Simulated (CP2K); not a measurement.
# NaLaMnMoO6 in CP2K: the effect of functional

NaLaMnMoO6:

```
CELL_PARAMETERS angstrom
5.43213 0.00000 0.00000
2.43338 4.93995 0.00000
0.10350 2.66612 5.05559
ATOMIC_POSITIONS crystal
Na 0.69740 0.05972 0.73638
La 0.41072 0.51412 0.00994
Mn 0.92147 0.57866 0.41655
Mo 0.21633 0.97870 0.33337
O 0.56869 0.61375 0.56391
O 0.40995 0.05114 0.05764
O 0.31236 0.21070 0.45135
O 0.04288 0.86047 0.12140
O 0.05836 0.76646 0.60633
O 0.86183 0.36628 0.20313
```

The cell was built by a generator and needn't be a form met in nature.

Alike in all runs:

```yaml
Program: CP2K 2026.2
Task: band structure
Potentials_or_basis: POTENTIAL_UZH Na GTH-PBE-q9, Mo GTH-PBE-q14, O GTH-PBE-q6; GTH_POTENTIALS La GTH-PBE-q11, Mn GTH-PBE-q15; TZVP-MOLOPT-PBE-GTH, TZVP-MOLOPT-SR-GTH basis
Density_cutoff: 13606 eV
k_mesh: 6 × 6 × 5
Occupations: fermi-dirac, width 0.05 eV
Spin: collinear spin, ferromagnetic start
Starting_moments: "[0.0, 0.0, 4.0, 1.0, 0.0, 0.0, 0.0, 0.0, 0.0, 0.0] μB"
```

```tsv
functional	pressure (GPa)
r2SCAN	-1.0
LDA	?
PBEsol	-2.6
RPBE	4.9
```

What does the run with functional LDA give?

Pressure -6.0 GPa.

Caveats: the potentials were made for another functional, which shifts forces and pressure; the basis of atomic orbitals isn't converged, which shifts pressures, moduli and gaps; a cell with one magnetic atom can't hold antiferromagnetic order, which such compounds often take.

Wall times with 10 atoms in the input: LDA band structure, 4.3 min; RPBE band structure, 9.8 min; PBEsol band structure, 13 min; r2SCAN band structure, 17 min. They ran on 6 MPI ranks of AMD EPYC 7R43 (Zen 3) or Intel Xeon 6975P-C (Granite Rapids). Launch command: `OMP_NUM_THREADS=1 mpirun -n 6 cp2k.psmp -i nalamnmoo6_bands.inp -o nalamnmoo6_bands.out`. This isn't a like-for-like benchmark. The hosts were shared with other jobs.
